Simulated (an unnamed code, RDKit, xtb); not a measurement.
# Isomers of C5H12OSi, a sample narrowed down, part 2 of 2

A sample of isomers of C5H12OSi is drawn. Aim: find which of them has the lowest free energy at 298.15 K, then its properties. The sample is small against all isomers, and the most stable one of this formula need not be in it.

xtb, the unnamed code and PySCF; isolated molecules. The steps go on from the part before.

### Step 7. Are they minima? Harmonic frequencies

The lowest few in one piece go on as finalists. In this search the thermal terms come from GFN2-xTB at its own nearest minimum. The first, c798a:

The input, start.xyz:

```xyz
19
c798a
C     -1.887304    -1.302267     1.689137
C     -0.773828    -0.758300     0.804674
C      0.620730    -1.229927     1.246990
C      1.774052    -0.699499     0.377360
C      1.923740     0.837969     0.433580
O     -0.873801     0.668146     0.814959
Si     0.258901     1.636932     0.047625
H     -2.862485    -0.930920     1.340406
H     -1.746321    -0.966040     2.728850
H     -1.904124    -2.403531     1.674051
H     -0.941765    -1.117778    -0.233209
H      0.630420    -2.333171     1.235908
H      0.775267    -0.922580     2.297655
H      2.715960    -1.181994     0.690500
H      1.608353    -1.017632    -0.669228
H      2.714729     1.182578    -0.254084
H      2.232005     1.145714     1.449071
H      0.103326     3.013780     0.589689
H      0.021603     1.661409    -1.431419
```

Launch:

```console
$ xtb start.xyz --gfn 2 --ohess tight
```

Output, cut to the lines that bear on the results:

```text
* xtb version 6.7.1
[...]
          :  # basis functions                  46          :
[...]
          :  # electrons                        42          :
[...]
          :  Hamiltonian                  GFN2-xTB          :
[...]
          :  net charge                          0          :
          :  unpaired electrons                  0          :
[...]
   *** convergence criteria satisfied after 12 iterations ***
[...]
   *** GEOMETRY OPTIMIZATION CONVERGED AFTER 11 ITERATIONS ***
[...]
   *** convergence criteria satisfied after 3 iterations ***
[...]
         ::                     SUMMARY                     ::
         :::::::::::::::::::::::::::::::::::::::::::::::::::::
         :: total energy             -22.681825647827 Eh    ::
         :: gradient norm              0.000232555446 Eh/a0 ::
         :: HOMO-LUMO gap              5.904247954373 eV    ::
         ::.................................................::
         :: SCC energy               -22.954390472433 Eh    ::
         :: -> isotropic ES            0.035598703933 Eh    ::
         :: -> anisotropic ES          0.006336688269 Eh    ::
         :: -> anisotropic XC          0.006467973986 Eh    ::
         :: -> dispersion             -0.013665718336 Eh    ::
         :: repulsion energy           0.272564824606 Eh    ::
         :: add. restraining           0.000000000000 Eh    ::
         :: total charge              -0.000000000000 e     ::
         :::::::::::::::::::::::::::::::::::::::::::::::::::::
[...]
        21        2.0000           -0.3818185             -10.3898 (HOMO)
        22                         -0.1648415              -4.4856 (LUMO)
[...]
molecular dipole:
                 x           y           z       tot (Debye)
 q only:        0.068      -0.108      -0.037
   full:        0.242      -0.517       0.029       1.452
molecular quadrupole (traceless):
[...]
          | TOTAL ENERGY              -22.681825647827 Eh   |
          | TOTAL ENTHALPY            -22.512989517680 Eh   |
          | TOTAL FREE ENERGY         -22.554419432091 Eh   |
          | GRADIENT NORM               0.000232603318 Eh/α |
[...]
```

### Step 8. Thermal terms of the finalists

As xtb prints them, at 298.15 K, with its own treatment of low modes:

| label | SMILES | spin | lowest mode (cm⁻¹) | zero-point (kcal/mol) | G − E (kcal/mol) |
| --- | --- | --- | --- | --- | --- |
| c798a | C[C@@H]1CCC[SiH2]O1 | singlet | 102 | 100.2 | 79.9 |
| c936a | C/C=C\CO[SiH2]C | singlet | 22 | 96.5 | 73.5 |
| c843b | CC/C(C)=C/O[SiH3] | singlet | 21 | 96.2 | 73.7 |

### Step 9. Energies at the top level

Each finalist gets a single point at CCSD(T)/def2-SVP + MP2/def2-TZVPP - MP2/def2-SVP.

c798a, CCSD(T)/def2-SVP:

The input, input.yaml:

```yaml
crystal:
  periodic: [false, false, false]
  atoms:
    - {symbol: C, position_ang: [-1.887304, -1.302267, 1.689137]}
    - {symbol: C, position_ang: [-0.773828, -0.758300, 0.804674]}
    - {symbol: C, position_ang: [0.620730, -1.229927, 1.246990]}
    - {symbol: C, position_ang: [1.774052, -0.699499, 0.377360]}
    - {symbol: C, position_ang: [1.923740, 0.837969, 0.433580]}
    - {symbol: O, position_ang: [-0.873801, 0.668146, 0.814959]}
    - {symbol: Si, position_ang: [0.258901, 1.636932, 0.047625]}
    - {symbol: H, position_ang: [-2.862485, -0.930920, 1.340406]}
    - {symbol: H, position_ang: [-1.746321, -0.966040, 2.728850]}
    - {symbol: H, position_ang: [-1.904124, -2.403531, 1.674051]}
    - {symbol: H, position_ang: [-0.941765, -1.117778, -0.233209]}
    - {symbol: H, position_ang: [0.630420, -2.333171, 1.235908]}
    - {symbol: H, position_ang: [0.775267, -0.922580, 2.297655]}
    - {symbol: H, position_ang: [2.715960, -1.181994, 0.690500]}
    - {symbol: H, position_ang: [1.608353, -1.017632, -0.669228]}
    - {symbol: H, position_ang: [2.714729, 1.182578, -0.254084]}
    - {symbol: H, position_ang: [2.232005, 1.145714, 1.449071]}
    - {symbol: H, position_ang: [0.103326, 3.013780, 0.589689]}
    - {symbol: H, position_ang: [0.021603, 1.661409, -1.431419]}
basis:
  gaussian: {orbitals: def2-SVP}
magnetization: {spin_polarized: false, initial_magnetization: 0}
correlation: {method: ccsd_t, frozen_orbitals: {H: 0, C: 1, Si: 5, O: 1}}
```

Launch:

```console
$ dft run input.yaml --threads 4 --pin off --max-ram 7830MiB --events-out events.jsonl --progress --plain --runs-dir runs
```

Output, cut to the lines that bear on the results:

```text
Warning: RAYON_NUM_THREADS=4 ignored (pool sized by the plan → 4); use --threads N
Functional definition: HF
  name "HF"
[...]
1653 factors; integrals over basis functions are off by at most 1.2e-3 eV
[...]
mean field -15235.05744550 eV, -559.8780344294 hartree, gradient 1.7e-6 eV, S^2 0.000000; 0 other end points of the search recorded, 0 dependent functions left out
11 core orbitals not correlated: weight in the atoms' cores, before any rotation towards them, 1.000 or more for the frozen orbitals, at most 0.000 for the correlated occupied ones
reference -15235.05744550 eV, -559.8780344294 hartree; 21, 21 occupied and 130, 130 virtual orbitals, 1653 factors
second order -26.92005361 eV of doubles, -0.00000000 eV of singles
cycle   1  -28.24444826 eV  change    -1.3e0 eV  update   1.1e-1
[...]
cycle   8  -29.12834335 eV  change    4.0e-5 eV  update   5.0e-5
perturbative correction -0.88076884 eV, -0.0323676580 hartree
Total energy: -15265.06655770 eV, -560.9808489617 hartree
```

It took 54 s on 4 threads of Arm Neoverse V1, shared host; peak memory 1.8 GiB.

### Step 10. c798a at MP2/def2-TZVPP

Edit input.yaml of step 9 so:

```diff
@@ -23,4 +23,3 @@
 basis:
-  gaussian: {orbitals: def2-SVP}
-magnetization: {spin_polarized: false, initial_magnetization: 0}
-correlation: {method: ccsd_t, frozen_orbitals: {H: 0, C: 1, Si: 5, O: 1}}
+  gaussian: {orbitals: def2-TZVPP}
+correlation: {method: mp2, frozen_orbitals: {H: 0, C: 1, Si: 5, O: 1}}
```

Launch:

```console
$ dft run input.yaml --threads 4 --pin off --max-ram 7830MiB --events-out events.jsonl --progress --plain --runs-dir runs
```

Output:

```text
Warning: RAYON_NUM_THREADS=4 ignored (pool sized by the plan → 4); use --threads N
[... 2 set-up lines as earlier in the session ...]
  exchange = exact_x
  correlation = 0
2311 factors; integrals over basis functions are off by at most 1.1e-3 eV
mean field evaluation 1: about -15239.7998 eV, gradient 4.8e1 eV
mean field evaluation 2: about -15240.1857 eV, gradient 4.8e1 eV
mean field evaluation 4: about -15246.1019 eV, gradient 6.3e0 eV
mean field evaluation 8: about -15246.2144 eV, gradient 3.3e-1 eV
mean field -15246.21463714 eV, -560.2880536595 hartree, gradient 3.4e-6 eV, S^2 0.000000; 0 other end points of the search recorded, 0 dependent functions left out
11 core orbitals not correlated: weight in the atoms' cores, before any rotation towards them, 1.000 or more for the frozen orbitals, at most 0.000 for the correlated occupied ones
reference -15246.21463714 eV, -560.2880536595 hartree; 21, 21 occupied and 364, 364 virtual orbitals, 2311 factors
second order -33.21880081 eV of doubles, -0.00000000 eV of singles
Total energy: -15279.43343795 eV, -561.5088220728 hartree
```

Run time: 13 s. Hardware: 4 threads of Arm Neoverse V1, shared host; peak memory 1.7 GiB.

### Step 11. c936a at CCSD(T)/def2-SVP

The input, input.yaml:

```yaml
crystal:
  periodic: [false, false, false]
  atoms:
    - {symbol: C, position_ang: [0.583924, -2.476613, -1.244089]}
    - {symbol: C, position_ang: [0.258242, -2.958286, 0.140395]}
    - {symbol: C, position_ang: [-0.060026, -2.226834, 1.217502]}
    - {symbol: C, position_ang: [-0.156644, -0.731558, 1.315307]}
    - {symbol: C, position_ang: [-3.413282, 1.052384, 3.362615]}
    - {symbol: O, position_ang: [-1.329780, -0.383257, 2.032168]}
    - {symbol: Si, position_ang: [-1.808535, 1.173706, 2.408683]}
    - {symbol: H, position_ang: [-0.036386, -2.996681, -1.994273]}
    - {symbol: H, position_ang: [1.634335, -2.701436, -1.501897]}
    - {symbol: H, position_ang: [0.436218, -1.394509, -1.372025]}
    - {symbol: H, position_ang: [0.297352, -4.046765, 0.273531]}
    - {symbol: H, position_ang: [-0.268317, -2.743013, 2.161781]}
    - {symbol: H, position_ang: [0.737515, -0.341681, 1.846679]}
    - {symbol: H, position_ang: [-0.158032, -0.263438, 0.313493]}
    - {symbol: H, position_ang: [-1.993165, 1.970766, 1.153727]}
    - {symbol: H, position_ang: [-0.751254, 1.852474, 3.224960]}
    - {symbol: H, position_ang: [-3.276052, 0.473520, 4.289686]}
    - {symbol: H, position_ang: [-3.777091, 2.056907, 3.634724]}
    - {symbol: H, position_ang: [-4.190532, 0.556619, 2.759750]}
basis:
  gaussian:
    orbitals: def2-SVP
correlation:
  method: ccsd_t
  frozen_orbitals: {H: 0, C: 1, Si: 5, O: 1}
```

Launch:

```console
$ dft run input.yaml --threads 4 --pin off --max-ram 7830MiB --events-out events.jsonl --progress --plain --runs-dir runs
```

Output, cut to the lines that bear on the results:

```text
Warning: RAYON_NUM_THREADS=4 ignored (pool sized by the plan → 4); use --threads N
[... 2 set-up lines as earlier in the session ...]
[...]
1650 factors; integrals over basis functions are off by at most 1.5e-3 eV
[...]
mean field -15234.29009131 eV, -559.8498346828 hartree, gradient 9.9e-7 eV, S^2 0.000000; 0 other end points of the search recorded, 0 dependent functions left out
11 core orbitals not correlated: weight in the atoms' cores, before any rotation towards them, 1.000 or more for the frozen orbitals, at most 0.000 for the correlated occupied ones
reference -15234.29009131 eV, -559.8498346828 hartree; 21, 21 occupied and 130, 130 virtual orbitals, 1650 factors
second order -26.59306071 eV of doubles, -0.00000000 eV of singles
cycle   1  -27.97235108 eV  change    -1.4e0 eV  update   1.2e-1
[...]
cycle   8  -28.90131699 eV  change    6.4e-7 eV  update   4.1e-5
perturbative correction -0.87649389 eV, -0.0322105565 hartree
Total energy: -15264.06790219 eV, -560.9441490486 hartree
```

Run time: 53 s. Hardware: 4 threads of Arm Neoverse V1, shared host; peak memory 1.8 GiB.

### Step 12. The ranking

Energies in kcal/mol from c798a; G adds the thermal terms to the CCSD(T)/def2-SVP + MP2/def2-TZVPP - MP2/def2-SVP energy. The columns left of the relaxed level are at the tight-binding geometries.

| label | SMILES | spin | GFN2-xTB | HF/STO-3G | r2SCAN-D4/def2-SVP | B3LYP/def2-SVP | HF/def2-SVP | MP2/def2-SVP | CCSD(T)/def2-SVP + MP2/def2-TZVPP - MP2/def2-SVP | G | share at equilibrium | T1 |
| --- | --- | --- | --- | --- | --- | --- | --- | --- | --- | --- | --- | --- |
| c798a | C[C@@H]1CCC[SiH2]O1 | singlet | 0.0 | 0.0 | 0.0 | 0.0 | 0.0 | 0.0 | 0.0 | 0.0 | 100.0 % | 0.010 |
| c936a | C/C=C\CO[SiH2]C | singlet | 29.7 | 48.2 | 23.7 | 18.0 | 17.7 | 25.2 | 20.8 | 14.3 | < 0.1 % | 0.010 |
| c843b | CC/C(C)=C/O[SiH3] | singlet | 14.7 | 50.4 | 26.7 | 21.2 | 22.7 | 26.2 | 25.6 | 19.3 | < 0.1 % | 0.010 |

Lowest found: c798a, `C[C@@H]1CCC[SiH2]O1`, a singlet. Some bond lengths: C1–C2 1.522 Å, C2–C3 1.537 Å, C3–C4 1.539 Å, C4–C5 1.546 Å, C2–O6 1.430 Å, C5–Si7 1.887 Å, O6–Si7 1.676 Å, C1–H8 1.100 Å, C1–H9 1.102 Å, C1–H10 1.101 Å, C2–H11 1.111 Å, C3–H12 1.103 Å, C3–H13 1.106 Å, C4–H14 1.104 Å, C4–H15 1.106 Å, C5–H16 1.103 Å. Some angles: C1–C2–C3 112.8°, C1–C2–O6 107.5°, C3–C2–O6 111.6°, C2–C3–C4 114.3°, C3–C4–C5 113.3°, C4–C5–Si7 109.2°, C2–O6–Si7 121.7°, C5–Si7–O6 104.9°, C1–C2–H11 108.5°, C3–C2–H11 107.9°.

```xyz
19

C    -1.8873   -1.3023    1.6891
C    -0.7738   -0.7583    0.8047
C     0.6207   -1.2299    1.2470
C     1.7741   -0.6995    0.3774
C     1.9237    0.8380    0.4336
O    -0.8738    0.6681    0.8150
Si    0.2589    1.6369    0.0476
H    -2.8625   -0.9309    1.3404
H    -1.7463   -0.9660    2.7288
H    -1.9041   -2.4035    1.6741
H    -0.9418   -1.1178   -0.2332
H     0.6304   -2.3332    1.2359
H     0.7753   -0.9226    2.2977
H     2.7160   -1.1820    0.6905
H     1.6084   -1.0176   -0.6692
H     2.7147    1.1826   -0.2541
H     2.2320    1.1457    1.4491
H     0.1033    3.0138    0.5897
H     0.0216    1.6614   -1.4314
```

### Step 13. What came out

What follows sums up all 2 parts.

| quantity | value |
| --- | --- |
| lowest structure found | C[C@@H]1CCC[SiH2]O1, singlet |
| next finalist | C/C=C\CO[SiH2]C, singlet, 14.3 kcal/mol higher in G |
| share at equilibrium, among the finalists | 100.0 % |
| funnel | 38 starts, 36 minima at GFN2-xTB, 11 screening runs, 3 relaxed, 3 ranked |

In words: `C[C@@H]1CCC[SiH2]O1` comes out lowest. Among the finalists first place is clear (14.3 kcal/mol); structures outside the list aren't covered. GFN2-xTB, HF/STO-3G, r2SCAN-D4/def2-SVP, B3LYP/def2-SVP, HF/def2-SVP and MP2/def2-SVP already put its bonding pattern lowest among the structures in one piece. 2 minima inside the window were never screened. The search is not exhaustive (a finite list of starts, one conformer a finalist), so a lower isomer can't be ruled out. Only 14 drawn patterns were tried, so whole families of isomers are missing, and the result ranks this sample alone. The lowest isomer need not be the one that is made and kept in a bottle, which depends on barriers.
